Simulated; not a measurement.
# MgS3: one candidate structure, part 4 of 4

Where does MgS3 go from the start given, LaBr3 type (P6_3/m, No. 176)?

DFT PBE, scalar-relativistic, plane waves, PAW. The steps go on from the part before.

**5. Full relaxation**

File input.yaml:

```yaml
crystal:
  lattice:
    - [6.8822528425, 0.0, 0.0]
    - [-3.4411264212, 5.9602057969, 0.0]
    - [0.0, 0.0, 3.5347632998]
  atoms:
    - { symbol: Mg, position: [0.3333333333, 0.6666666667, 0.25] }
    - { symbol: Mg, position: [0.6666666667, 0.3333333333, 0.75] }
    - { symbol: S, position: [0.3209120132, 0.1604560066, 0.25] }
    - { symbol: S, position: [0.1604560066, 0.3209120132, 0.75] }
    - { symbol: S, position: [0.8395439934, 0.1604560066, 0.25] }
    - { symbol: S, position: [0.6790879868, 0.8395439934, 0.75] }
    - { symbol: S, position: [0.8395439934, 0.6790879868, 0.25] }
    - { symbol: S, position: [0.1604560066, 0.8395439934, 0.75] }
basis:
  ecutwfc: 420
kpoints:
  mp_grid: { grid: [6, 6, 10] }
hamiltonian:
  xc: pbe
scf:
  occupations: { method: gaussian, width: 0.1 }
output:
  forces: true
  stress: true
  eigenvalues: true
relax:
  adjacent_minimum: "off"
  f_tol: 0.01
  max_steps: 80
  cell: { stress_tol: 0.05 }
```

Run with:

```bash
$ dft run input.yaml --threads 1 --pin off --max-ram 2560MiB --backend cpu --events-out ev --progress --plain --runs-dir out
```

The log of the run:

```text
Warning: RAYON_NUM_THREADS=1 ignored (pool sized by the plan → 1); use --threads N
Engine: dft, x86_64-unknown-linux-gnu
Pseudopotentials: kind: paw
Pseudopotential: Mg, paw, valence charge 10, recommended cutoff 420 eV (normal), Mg.paw
Pseudopotential: S, paw, valence charge 6, recommended cutoff 420 eV (normal), S.paw
Functional definition: PBE
  parameter kappa = 0.804
  parameter beta = 0.06672455060314922
  exchange = pbe_x(kappa = kappa, mu = beta*pi^2/3)
  correlation = pbe_c(beta = beta)
Crystal: 8 atoms, lattice volume = 144.995 Å³
Basis set: ecut = 420 eV, 2831 PW (Γ), exchange–correlation on 96×96×48 points (8 copies of the dense FFT grid, shifted against one another)
Bands: 36, of which v1, the nominal top of the filled ones, is band 28 counted from 1 (27 counted from 0)
Symmetry: 24 space group operations
Space group: P63/mmc (ITA 194), of the structure as read, at distance tolerance 5.3e-5 Å
k-points: 42 of 360
Non-local potential: Mg, projectors of the file, l = 0: 3, l = 1: 2, l = 2: 1
Non-local potential: S, projectors of the file, l = 0: 2, l = 1: 2, l = 2: 2
PAW form: soft (Blöchl's): semilocal exchange-correlation on the pseudo side does not see the compensation charge
PAW one-centre angular grid: Mg, 110 points (default); XC on 64 Gauss nodes
PAW one-centre angular grid: S, 110 points (default); XC on 64 Gauss nodes
Initial density: superposition of atomic densities (neutral atoms: chi_scale 0, normalization atom), corrected by the library's trained network
Initial wavefunctions: pseudopotential atomic-orbital guess
Functional: x = pbe(κ = 0.804, μ = 0.2195149727645171), c = pbe(β = 0.06672455060314922)
SCF iter   1: F=—  HF=-9259.709088 eV  |F-HF|=—  |Δ(HF+E_count)|=         —  Δρ=2.23e-3  dr2=5.64e-3  ethr=1.77e-3  ⟨swp⟩=7.9  Hψ=6595  notcnv=0
preconditioner: auto → Kerker (q_TF=auto, 2.328 Å⁻¹)  [metal: Δε(μ)=0.056 eV  Ē_g=8.909 eV  σ=0.100 eV  W_gap=0.30  n_scr=32 (ndim 8)  ℏωp=19.5 eV  f_vac=0.000  D(μ)=1.95/eV (n_scr^D=6)]
SCF iter   2: F=—  HF=-9259.710162 eV  |F-HF|=—  |Δ(HF+E_count)|=   1.07e-3  Δρ=1.32e-3  dr2=2.01e-3  ethr=1.01e-5  ⟨swp⟩=2.2  Hψ=2643  notcnv=0
SCF iter   3: F=—  HF=-9259.711605 eV  |F-HF|=—  |Δ(HF+E_count)|=   1.44e-3  Δρ=1.61e-4  dr2=5.09e-5  ethr=3.58e-6  ⟨swp⟩=2.0  Hψ=2245  notcnv=0
SCF iter   4: F=—  HF=-9259.711908 eV  |F-HF|=—  |Δ(HF+E_count)|=   3.03e-4  Δρ=6.25e-5  dr2=7.63e-6  ethr=9.10e-8  ⟨swp⟩=2.6  Hψ=2635  notcnv=0
SCF iter   5: F=—  HF=-9259.711911 eV  |F-HF|=—  |Δ(HF+E_count)|=   2.93e-6  Δρ=2.14e-5  dr2=4.61e-7  ethr=1.36e-8  ⟨swp⟩=3.0  Hψ=2678  notcnv=0
SCF iter   6: F=-9259.711912 eV  HF=-9259.711912 eV  |F-HF|=2.34e-8  |Δ(HF+E_count)|=   3.98e-7  Δρ=6.03e-6  dr2=4.64e-8  ethr=1.79e-10  ⟨swp⟩=8.3  Hψ=6866  notcnv=0
SCF 1 converged in 6 iterations: F = -9259.711912 eV  dr2 = 4.64e-8
relax step   1: F+E_penalty+E_count = -9259.71191161 eV  Δ(F+E_penalty+E_count) = +0.000e0 eV  max|allowed force component| = 9.197e-2 eV/Å  Δτ_max = 0.0000 Å  P = -0.319 GPa  Ω = 144.995 Å³  (6 SCF iters, dr2 threshold 1.00e-7 eV, accepted)
Crystal: 8 atoms, lattice volume = 144.802 Å³
Basis set: ecut = 420 eV, 2825 PW (Γ), exchange–correlation on 96×96×48 points (8 copies of the dense FFT grid, shifted against one another)
Initial density: handed on by an earlier stage of this run
Initial wavefunctions: those handed on with the density
iter 1 solved again at ethr=6.63e-6 eV; its pass at ethr=3.10e-3 eV (dr2=3.71e-3 eV) is discarded
SCF iter   1: F=—  HF=-9259.719435 eV  |F-HF|=—  |Δ(HF+E_count)|=         —  Δρ=1.84e-3  dr2=3.73e-3  ethr=6.63e-6  ⟨swp⟩=1.1  Hψ=8005  notcnv=0
preconditioner: auto → Kerker (q_TF=auto, 2.329 Å⁻¹)  [metal: Δε(μ)=0.031 eV  Ē_g=8.926 eV  σ=0.100 eV  W_gap=0.17  n_scr=32 (ndim 8)  ℏωp=19.5 eV  f_vac=0.000  D(μ)=2.92/eV (n_scr^D=14)]
SCF iter   2: F=—  HF=-9259.718899 eV  |F-HF|=—  |Δ(HF+E_count)|=   5.36e-4  Δρ=1.04e-3  dr2=1.58e-3  ethr=6.63e-6  ⟨swp⟩=1.0  Hψ=1512  notcnv=0
SCF iter   3: F=—  HF=-9259.718543 eV  |F-HF|=—  |Δ(HF+E_count)|=   3.56e-4  Δρ=1.54e-4  dr2=1.11e-4  ethr=2.83e-6  ⟨swp⟩=2.3  Hψ=2019  notcnv=0
SCF iter   4: F=—  HF=-9259.718815 eV  |F-HF|=—  |Δ(HF+E_count)|=   2.72e-4  Δρ=4.45e-5  dr2=3.57e-6  ethr=1.99e-7  ⟨swp⟩=2.0  Hψ=1983  notcnv=0
iter 5 did not close the SCF: its close was put off for the readings that it lacked (scf_convergence_deferred on its scf_iter line)
SCF iter   5: F=-9259.718815 eV  HF=-9259.718815 eV  |F-HF|=1.17e-7  |Δ(HF+E_count)|=   1.93e-7  Δρ=1.48e-5  dr2=3.18e-7  ethr=6.37e-9  ⟨swp⟩=2.0  Hψ=2668  notcnv=0
SCF iter   6: F=-9259.718815 eV  HF=-9259.718815 eV  |F-HF|=2.02e-8  |Δ(HF+E_count)|=   2.00e-7  Δρ=3.91e-6  dr2=2.59e-8  ethr=5.68e-10  ⟨swp⟩=2.3  Hψ=5349  notcnv=0
SCF 2 converged in 6 iterations: F = -9259.718815 eV  dr2 = 2.59e-8
relax step   2: F+E_penalty+E_count = -9259.71881543 eV  Δ(F+E_penalty+E_count) = -6.904e-3 eV  max|allowed force component| = 2.615e-2 eV/Å  Δτ_max = 0.0158 Å  P = +0.144 GPa  Ω = 144.802 Å³  energy of the carried Pulay correction = +6.003e-6 eV  (6 SCF iters, dr2 threshold 8.00e-7 eV, accepted)
Crystal: 8 atoms, lattice volume = 144.753 Å³
iter 1 solved again at ethr=9.37e-7 eV; its pass at ethr=3.10e-3 eV (dr2=5.25e-4 eV) is discarded
SCF iter   1: F=—  HF=-9259.721681 eV  |F-HF|=—  |Δ(HF+E_count)|=         —  Δρ=4.90e-4  dr2=4.96e-4  ethr=9.37e-7  ⟨swp⟩=3.0  Hψ=7223  notcnv=0
preconditioner: auto → Kerker (q_TF=auto, 2.329 Å⁻¹)  [metal: Δε(μ)=0.031 eV  Ē_g=8.919 eV  σ=0.100 eV  W_gap=0.18  n_scr=32 (ndim 8)  ℏωp=19.5 eV  f_vac=0.000  D(μ)=2.67/eV (n_scr^D=14)]
SCF iter   2: F=—  HF=-9259.721897 eV  |F-HF|=—  |Δ(HF+E_count)|=   2.16e-4  Δρ=2.71e-4  dr2=1.77e-4  ethr=8.85e-7  ⟨swp⟩=1.0  Hψ=1512  notcnv=0
SCF iter   3: F=—  HF=-9259.721873 eV  |F-HF|=—  |Δ(HF+E_count)|=   2.36e-5  Δρ=6.05e-5  dr2=1.38e-5  ethr=3.15e-7  ⟨swp⟩=2.1  Hψ=2052  notcnv=0
iter 4 did not close the SCF: its close was put off for the readings that it lacked (scf_convergence_deferred on its scf_iter line)
SCF iter   4: F=-9259.721872 eV  HF=-9259.721872 eV  |F-HF|=2.36e-7  |Δ(HF+E_count)|=   1.27e-6  Δρ=1.81e-5  dr2=4.52e-7  ethr=2.46e-8  ⟨swp⟩=2.0  Hψ=2045  notcnv=0
iter 5 did not close the SCF: its close was put off for the readings that it lacked (scf_convergence_deferred on its scf_iter line)
SCF iter   5: F=-9259.721872 eV  HF=-9259.721872 eV  |F-HF|=5.09e-9  |Δ(HF+E_count)|=   3.00e-7  Δρ=4.14e-6  dr2=6.37e-8  ethr=8.08e-10  ⟨swp⟩=2.0  Hψ=2316  notcnv=0
SCF iter   6: F=-9259.721872 eV  HF=-9259.721872 eV  |F-HF|=2.16e-10  |Δ(HF+E_count)|=   2.42e-8  Δρ=9.27e-7  dr2=1.77e-9  ethr=1.14e-10  ⟨swp⟩=2.2  Hψ=4495  notcnv=0
SCF 3 converged in 6 iterations: F = -9259.721872 eV  dr2 = 1.77e-9
relax step   3: F+E_penalty+E_count = -9259.72187233 eV  Δ(F+E_penalty+E_count) = -3.057e-3 eV  max|allowed force component| = 1.017e-2 eV/Å  Δτ_max = 0.0045 Å  P = -0.012 GPa  Ω = 144.753 Å³  energy of the carried Pulay correction = +7.527e-6 eV  (6 SCF iters, dr2 threshold 8.00e-7 eV, accepted)
Crystal: 8 atoms, lattice volume = 144.760 Å³
iter 1 solved again at ethr=2.31e-8 eV; its pass at ethr=3.10e-3 eV (dr2=1.29e-5 eV) is discarded
SCF iter   1: F=—  HF=-9259.721657 eV  |F-HF|=—  |Δ(HF+E_count)|=         —  Δρ=1.06e-4  dr2=1.20e-5  ethr=2.31e-8  ⟨swp⟩=2.5  Hψ=6069  notcnv=0
preconditioner: auto → Kerker (q_TF=auto, 2.329 Å⁻¹)  [metal: Δε(μ)=0.033 eV  Ē_g=8.920 eV  σ=0.100 eV  W_gap=0.19  n_scr=32 (ndim 8)  ℏωp=19.5 eV  f_vac=0.000  D(μ)=2.65/eV (n_scr^D=14)]
SCF iter   2: F=—  HF=-9259.721930 eV  |F-HF|=—  |Δ(HF+E_count)|=   2.73e-4  Δρ=5.82e-5  dr2=3.86e-6  ethr=2.14e-8  ⟨swp⟩=1.5  Hψ=1883  notcnv=0
SCF iter   3: F=—  HF=-9259.721929 eV  |F-HF|=—  |Δ(HF+E_count)|=   6.36e-7  Δρ=8.92e-6  dr2=2.36e-7  ethr=6.89e-9  ⟨swp⟩=2.3  Hψ=2259  notcnv=0
SCF iter   4: F=—  HF=-9259.721929 eV  |F-HF|=—  |Δ(HF+E_count)|=   3.96e-8  Δρ=3.13e-6  dr2=2.05e-8  ethr=4.21e-10  ⟨swp⟩=2.7  Hψ=2282  notcnv=0
iter 5 did not close the SCF: its close was put off for the readings that it lacked (scf_convergence_deferred on its scf_iter line)
SCF iter   5: F=-9259.721929 eV  HF=-9259.721929 eV  |F-HF|=3.06e-10  |Δ(HF+E_count)|=   2.64e-9  Δρ=7.23e-7  dr2=9.76e-10  ethr=3.67e-11  ⟨swp⟩=2.6  Hψ=2523  notcnv=0
SCF iter   6: F=-9259.721929 eV  HF=-9259.721929 eV  |F-HF|=3.64e-11  |Δ(HF+E_count)|=  1.46e-11  Δρ=2.57e-7  dr2=1.61e-10  ethr=1.74e-12  ⟨swp⟩=1.5  Hψ=4398  notcnv=0
SCF 4 converged in 6 iterations: F = -9259.721929 eV  dr2 = 1.61e-10
relax step   4: F+E_penalty+E_count = -9259.72192909 eV  Δ(F+E_penalty+E_count) = -5.677e-5 eV  max|allowed force component| = 1.300e-3 eV/Å  Δτ_max = 0.0016 Å  P = -0.012 GPa  Ω = 144.760 Å³  energy of the carried Pulay correction = +7.307e-6 eV  (6 SCF iters, dr2 threshold 6.47e-9 eV, accepted)
Initial wavefunctions: pseudopotential atomic-orbital guess (no wavefunctions were taken with the density)
iter 1 solved again at ethr=3.19e-7 eV; its pass at ethr=3.10e-3 eV (dr2=1.79e-4 eV) is discarded
SCF iter   1: F=—  HF=-9259.721643 eV  |F-HF|=—  |Δ(HF+E_count)|=         —  Δρ=1.60e-5  dr2=1.10e-8  ethr=3.19e-7  ⟨swp⟩=3.0  Hψ=10318  notcnv=0
eigensolver tolerance schedule: the retry pair's looser diagonalisation over-reported the residual by 16257.12 of it (diagonalisation noise at an unbounded share of the residual, at the tolerance the schedule requests for it); recorded, not acted on — ethr = c·dr2/N_el stays at c = 1.0e-1
preconditioner: auto → Kerker (q_TF=auto, 2.329 Å⁻¹)  [metal: Δε(μ)=0.033 eV  Ē_g=8.920 eV  σ=0.100 eV  W_gap=0.18  n_scr=32 (ndim 8)  ℏωp=19.5 eV  f_vac=0.000  D(μ)=2.65/eV (n_scr^D=14)]
SCF iter   2: F=—  HF=-9259.721921 eV  |F-HF|=—  |Δ(HF+E_count)|=   2.78e-4  Δρ=8.13e-6  dr2=2.90e-9  ethr=1.96e-11  ⟨swp⟩=3.1  Hψ=3313  notcnv=0
SCF iter   3: F=—  HF=-9259.721922 eV  |F-HF|=—  |Δ(HF+E_count)|=   8.17e-7  Δρ=3.02e-6  dr2=5.04e-10  ethr=5.17e-12  ⟨swp⟩=2.5  Hψ=2689  notcnv=0
iter 4 did not close the SCF: its close was put off for the readings that it lacked (scf_convergence_deferred on its scf_iter line)
SCF iter   4: F=-9259.721922 eV  HF=-9259.721922 eV  |F-HF|=7.28e-12  |Δ(HF+E_count)|=   1.29e-7  Δρ=9.12e-8  dr2=2.53e-11  ethr=1.00e-12  ⟨swp⟩=2.0  Hψ=2125  notcnv=0
iter 5 did not close the SCF: its close was put off for the readings that it lacked (scf_convergence_deferred on its scf_iter line)
SCF iter   5: F=-9259.721922 eV  HF=-9259.721922 eV  |F-HF|=9.09e-12  |Δ(HF+E_count)|=  9.09e-12  Δρ=5.14e-8  dr2=1.01e-11  ethr=1.00e-12  ⟨swp⟩=1.0  Hψ=1512  notcnv=0
iter 6 did not close the SCF: its close was put off for the readings that it lacked (scf_convergence_deferred on its scf_iter line)
SCF iter   6: F=-9259.721922 eV  HF=-9259.721922 eV  |F-HF|=3.64e-12  |Δ(HF+E_count)|=  5.46e-12  Δρ=1.96e-8  dr2=6.56e-13  ethr=1.00e-12  ⟨swp⟩=1.0  Hψ=1512  notcnv=0
iter 7 did not close the SCF: its close was put off for the readings that it lacked (scf_convergence_deferred on its scf_iter line)
SCF iter   7: F=-9259.721922 eV  HF=-9259.721922 eV  |F-HF|=0.00e0  |Δ(HF+E_count)|=  3.64e-12  Δρ=5.89e-9  dr2=3.92e-14  ethr=1.00e-12  ⟨swp⟩=1.0  Hψ=1512  notcnv=0
SCF iter   8: F=-9259.721922 eV  HF=-9259.721922 eV  |F-HF|=0.00e0  |Δ(HF+E_count)|=    0.00e0  Δρ=1.39e-9  dr2=2.33e-15  ethr=1.00e-12  ⟨swp⟩=1.1  Hψ=3216  notcnv=0
SCF 5 converged in 8 iterations: F = -9259.721922 eV  dr2 = 2.33e-15
relax step   5: F+E_penalty+E_count = -9259.72192185 eV  Δ(F+E_penalty+E_count) = +7.248e-6 eV  max|allowed force component| = 1.300e-3 eV/Å  Δτ_max = 0.0000 Å  P = -0.012 GPa  Ω = 144.760 Å³  stress off target by 1.27e-2 GPa  SCF on the basis re-selected at this cell (its energy is not comparable with the rows above)  (8 SCF iters)
basis re-selected at this cell: Δ(F+E_penalty+E_count) = +7.248e-6 eV, ΔP = +0.000 GPa vs the last step (what re-selecting the basis moved, of the pressure what is left beyond the Pulay correction that the steps carried, after the strain that the cell walked since its last selection, with what the two solves' SCF thresholds leave and, on support functions, any second-order correction that the steps lacked; it is no measure of the basis error at this ecutwfc). This SCF's stress stands 1.27e-2 GPa from its target on what of the cell is left free (relax.cell.stress_tol is 5.00e-2 GPa) and its largest allowed force component is 1.30e-3 eV/Å (relax.f_tol is 1.00e-2 eV/Å): within both
SCF converged after 8 iterations
Free energy (F): -9259.721922 eV
Harris-Foulkes:  -9259.721922 eV  (|F-HF|=0.00e0)
Internal energy: -9259.708678 eV  (E = F + TS)
E sigma→0 (E₀):  -9259.715300 eV
Entropy (-TS):   -0.013244 eV (-1.655 meV/atom)
Fermi energy:    7.413567 eV
--- Per-component energies (eV) ---
  E_band       = -647.786638
  E_kinetic    = 782.618888
  E_local      = -3755.026667  (includes V_loc(G=0)·N_el)
  E_nonlocal   = 365.754952
  E_hartree    = 1320.674196
  E_xc         = -636.885851
  E_vxc        = -594.775355  (∫ρ·V_xc dr)
  E_paw        = -4186.805434  (= ΣΔE_a)
  E_vpaw       = -87.706850  (= ΣTr[D̂ρ^β])
  E_aug_tail   = 0.000003  (compensation charges beyond the density's cutoff)
  E_ewald      = -3150.038765
  E_smearing   = -0.013244  (= −TS)
  E_closure    = 0.000000  (closes the sum)
  Σ components = -9259.721922   (vs F -9259.721922, Δ=0.00e0)
--- Forces (eV/Å), atoms counted from 1 ---
  atom   1  Mg    -0.00000000     0.00000000    -0.00000000
  atom   2  Mg     0.00000000    -0.00000000     0.00000000
  atom   3  S     -0.00112574    -0.00064995     0.00000000
  atom   4  S     -0.00000000    -0.00129990     0.00000000
  atom   5  S      0.00112574    -0.00064995     0.00000000
  atom   6  S      0.00112574     0.00064995    -0.00000000
  atom   7  S      0.00000000     0.00129990    -0.00000000
  atom   8  S     -0.00112574     0.00064995     0.00000000
  max |Σ_I F_I| component: 3.60e-17 eV/Å
--- Stress (GPa, compression-positive) ---
       -0.012739      -0.000000      -0.000000
        0.000000      -0.012739      -0.000000
       -0.000000      -0.000000      -0.009882
  P = ⅓ Tr σ = -0.0118 GPa (-0.118 kbar)
--- Band table (eV; the first three rows and the last of 42) ---
  k-point 0: bands = ["-68.6946", "-68.6946", "-35.4589", "-35.4589", "-35.4586", "-35.4586", "-35.4267", "-35.4266", "-8.1446", "-6.5799", "-6.5799", "-4.4300", "-4.4300", "-3.4268", "0.7971", "3.0762", "3.2808", "3.8794", "3.8794", "4.4838", "4.4838", "4.6814", "4.6814", "4.7172", "6.5354", "6.5354", "7.0002", "7.0002", "7.7407", "7.7407", "8.3998", "9.8788", "10.6713", "11.5791", "11.5791", "11.6009"]
  k-point 1: bands = ["-68.6946", "-68.6946", "-35.4588", "-35.4588", "-35.4585", "-35.4585", "-35.4273", "-35.4272", "-8.0482", "-6.4977", "-6.4977", "-4.4051", "-4.4051", "-3.5132", "0.8897", "2.6388", "3.1449", "3.1449", "3.1753", "4.4000", "4.4000", "5.2303", "5.2303", "5.4061", "6.2071", "6.2071", "6.6565", "6.6565", "7.8024", "8.4514", "8.4514", "9.5096", "10.8541", "10.9675", "11.9115", "11.9115"]
  k-point 2: bands = ["-68.6945", "-68.6945", "-35.4586", "-35.4586", "-35.4584", "-35.4584", "-35.4287", "-35.4286", "-7.7619", "-6.2575", "-6.2575", "-4.3578", "-4.3578", "-3.8114", "1.1555", "1.8912", "2.1563", "2.1563", "3.4713", "3.8678", "3.8678", "5.6457", "5.6457", "5.8037", "5.8037", "6.1215", "6.6374", "6.9630", "6.9630", "8.6195", "9.0411", "9.0411", "10.0995", "11.2341", "12.5402", "12.5402"]
  k-point 41: bands = ["-68.6944", "-68.6944", "-35.4581", "-35.4581", "-35.4581", "-35.4581", "-35.4324", "-35.4324", "-5.6072", "-5.6072", "-5.3262", "-5.3262", "-4.9616", "-4.9616", "1.1573", "1.1573", "1.5861", "1.5861", "3.0588", "3.0588", "4.3803", "4.3803", "4.5083", "4.5083", "5.6122", "5.6122", "6.4996", "6.4996", "7.7435", "7.7435", "8.5128", "8.5128", "11.2717", "11.2717", "12.9174", "12.9174"]
--- Relaxed structure (4 steps of the walk, 4 accepted, 1 SCFs on fresh bases) ---
  F+E_penalty+E_count = -9259.72192185 eV   max|allowed force component| = 1.300e-3 eV/Å   (the final SCF, on the basis selected at the relaxed cell)
  cell:  # Å, volume = 144.7601 Å³
    - [6.908247218801347, -2.8976516826895767e-11, -1.682012083956738e-34]
    - [-3.454123609375579, 5.98271758711965, -5.987112055875771e-34]
    - [-1.7277815042127782e-34, -4.1034810725053476e-34, 3.5025341580659135]
  atoms:
    - { symbol: Mg, position: [0.3333333333333333, 0.6666666666666667, 0.24999999999999997] }
    - { symbol: Mg, position: [0.6666666666666666, 0.33333333333333326, 0.75] }
    - { symbol: S, position: [0.32405117461464567, 0.16202558730732283, 0.24999999999999997] }
    - { symbol: S, position: [0.16202558730732286, 0.3240511746146457, 0.75] }
    - { symbol: S, position: [0.837974412692677, 0.16202558730732283, 0.24999999999999997] }
    - { symbol: S, position: [0.6759488253853543, 0.8379744126926771, 0.75] }
    - { symbol: S, position: [0.837974412692677, 0.6759488253853543, 0.24999999999999997] }
    - { symbol: S, position: [0.16202558730732297, 0.8379744126926773, 0.75] }
```

Wall time 28 s (1 thread of Intel Xeon 6975P-C (Granite Rapids), shared host); peak memory 0.53 GiB.

Relaxation path:

```
step  E - E(step 1) (eV/cell)  largest force component (eV/Å)  pressure (GPa)  volume (Å³)
   1                   0.0000                          0.0920           -0.32       144.99
   2                  -0.0069                          0.0262            0.14       144.80
   3                  -0.0100                          0.0102           -0.01       144.75
   4                  -0.0100                          0.0013           -0.01       144.76
   5                  -0.0100                          0.0013           -0.01       144.76
```

Step 1 is the start. Step 5 repeats the geometry before it on a plane-wave basis chosen anew for that cell, so its energy need not be comparable with the rows above.

|  | before | after | change |
| --- | --- | --- | --- |
| a (Å) | 6.882 | 6.908 | +0.4 % |
| b (Å) | 6.882 | 6.908 | +0.4 % |
| c (Å) | 3.535 | 3.503 | -0.9 % |
| volume (Å³/atom) | 18.12 | 18.10 | -0.2 % |
| shortest distance (Å) | 2.604 | 2.613 | +0.3 % |
| space group (0.01 Å) | P6_3/mmc | P6_3/mmc | same |

Forces and stress were held to the start's 24 operations: a distortion of lower symmetry was not tested.

**6. The same system, input altered**

File input.yaml:

```yaml
crystal:
  lattice:
    - [6.9082472188, 0.0, 0.0]
    - [-3.4541236094, 5.9827175871, 0.0]
    - [0.0, 0.0, 3.5025341581]
  atoms:
    - { symbol: Mg, position: [0.3333333333, 0.6666666667, 0.25] }
    - { symbol: Mg, position: [0.6666666667, 0.3333333333, 0.75] }
    - { symbol: S, position: [0.3240511746, 0.1620255873, 0.25] }
    - { symbol: S, position: [0.1620255873, 0.3240511746, 0.75] }
    - { symbol: S, position: [0.8379744127, 0.1620255873, 0.25] }
    - { symbol: S, position: [0.6759488254, 0.8379744127, 0.75] }
    - { symbol: S, position: [0.8379744127, 0.6759488254, 0.25] }
    - { symbol: S, position: [0.1620255873, 0.8379744127, 0.75] }
basis:
  ecutwfc: 420
  ecutrho_ratio: 1
kpoints:
  mp_grid: { grid: [6, 6, 10] }
hamiltonian:
  xc: pbe
scf:
  occupations: { method: gaussian, width: 0.1 }
  max_iter: 60
output:
  forces: true
  eigenvalues: true
  stress: true
```

Run with:

```bash
$ dft run input.yaml --threads 1 --pin off --max-ram 2560MiB --backend cpu --events-out ev --progress --plain --runs-dir out
```

The log of the run, cut to the lines that bear on the results:

```text
Warning: basis.ecutrho_ratio = 1 (ecutrho = 420 eV) is below the records' recommended 1680 eV
settings of this run that can trade accuracy for cost: basis.ecutrho_ratio < 4. Do not mix this run's numbers with those of runs without the same settings; the input reference describes each key
Warning: RAYON_NUM_THREADS=1 ignored (pool sized by the plan → 1); use --threads N
[...]
[... 2 set-up lines as earlier in the session ...]
[...]
  atom   7  S      0.00000000     0.00128073     0.00000000
  atom   8  S     -0.00110914     0.00064036     0.00000000
[...]
--- Stress (GPa, compression-positive) ---
        2.186238       0.000000       0.000000
        0.000000       2.186238       0.000000
        0.000000       0.000000       2.284843
  P = ⅓ Tr σ = 2.2191 GPa (22.191 kbar)
--- Band table (eV; the first three rows and the last of 42) ---
[...]
settings of this run that can trade accuracy for cost: basis.ecutrho_ratio < 4. Do not mix this run's numbers with those of runs without the same settings; the input reference describes each key
```

Run time: 7.5 s. Hardware: 1 thread of Intel Xeon 6975P-C (Granite Rapids), shared host; peak memory 0.5 GiB.

**7. Can this result be trusted?**

This run ends as converged, with warnings (cutoff below recommended). Its log warns: «basis.ecutrho_ratio = 1 (ecutrho = 420 eV) is below the records' recommended 1680 eV»

In the input, basis.ecutrho_ratio is 1. The grid or cutoff for the density and potential is too coarse for the wavefunction basis: a density holds Fourier components up to twice the waves' wavevector.

To undo it: delete basis.ecutrho_ratio (the default then holds).

```csv
run,ending,energy change,pressure (GPa),gap (eV),force (eV/Å),cycles,time
step 5,converged,0,0.0,0.00,0.00,-,28 s
altered,converged,-45.0 meV/atom,2.2,0.00,0.00,6,7.5 s
```

Changing the numerical grids moves the energy by -45.0 meV/atom, and the pressure goes from 0.0 to 2.2 GPa. The log warns that the cutoff is under what these potentials recommend, so the shift holds truncation error.

**8. Results**

What follows sums up all 4 parts. Changes of volume or cell count from the first structure of part 1.

Formation energies count from the elements, computed with the same settings in runs not shown here.

| quantity | value |
| --- | --- |
| cell | a = 6.908 Å, b = 6.908 Å, c = 3.503 Å, α = 90.00°, β = 90.00°, γ = 120.00° |
| space group | P6_3/mmc (No. 194) |
| volume | 18.10 Å³/atom |
| gap on the mesh | none (metal) |
| formation energy from the elements | +0.031 eV/atom |

In words: The structure ended in another space group than at the start: P6_3/m to P6_3/mmc. The formation energy of +0.03 eV/atom is positive, so the elements lie lower than this structure; another structure of the compound can lie lower. Spin polarisation is off in the runs that give these values; a magnetic solution could lie lower.
